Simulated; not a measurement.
# Dy2Pt: the cost of one run

Method: DFT PBE, scalar-relativistic, plane waves, PAW; 4f electrons in the core of a trivalent norm-conserving potential.

## Step 1: The starting structure

It takes space group P6/mmm (No. 191, hexagonal). The conventional cell has a = 4.422 Å, b = 4.422 Å, c = 4.242 Å, α = 90.00°, β = 90.00°, γ = 120.00°. Dy (site symmetry -6m2) is surrounded by 3 Dy at 2.55 Å and 3 Pt at 2.55 Å. Around Pt (site symmetry 6/mmm) lie 6 Dy at 2.55 Å.

Coordinates:

```cif
data_structure
_symmetry_space_group_name_H-M 'P6/mmm'
_symmetry_Int_Tables_number 191
_cell_length_a 4.4220
_cell_length_b 4.4220
_cell_length_c 4.2423
_cell_angle_alpha 90.000
_cell_angle_beta 90.000
_cell_angle_gamma 120.000
_cell_volume 71.84
loop_
_atom_site_label
_atom_site_type_symbol
_atom_site_symmetry_multiplicity
_atom_site_Wyckoff_symbol
_atom_site_fract_x
_atom_site_fract_y
_atom_site_fract_z
_atom_site_occupancy
Dy1 Dy 2 c 0.33333 0.66667 0.00000 1
Pt1 Pt 1 a 0.00000 0.00000 0.00000 1
```

The cell is invented: random cell by space group and Wyckoff sites (P6/mmm, No. 191). The dimensions are guesses.

## Step 2: A first look at the guess

input.yaml

```yaml
crystal:
  lattice:
    - [4.42202135, 0.0, 0.0]
    - [-2.21101068, 3.82958283, 0.0]
    - [0.0, 0.0, 4.24225603]
  atoms:
    - { symbol: Dy, position: [0.33333333, 0.66666667, 0.0] }
    - { symbol: Dy, position: [0.66666667, 0.33333333, 0.0] }
    - { symbol: Pt, position: [0.0, 0.0, 0.0] }
basis:
  ecutwfc: 630
kpoints:
  mp_grid: { grid: [6, 6, 4] }
hamiltonian:
  xc: pbe
  pseudopotentials:
    kind: paw
    paw: { Dy: "pseudopotentials/pbe/nc/lanthanide_3plus/Dy.nc.paw" }
scf:
  occupations: { method: gaussian, width: 0.1 }
  lower_state_search: "off"
output:
  forces: true
  stress: true
  eigenvalues: true
```

Launch:

```console
$ dft run input.yaml --threads 1 --pin off --max-ram 2560MiB --backend cpu --events-out ev --progress --plain --runs-dir out
```

**Question.** How long does this run take on 1 thread of AMD EPYC (Zen 3), shared host, and how much memory does it need?

About 10 s, with a peak of 0.38 GiB.
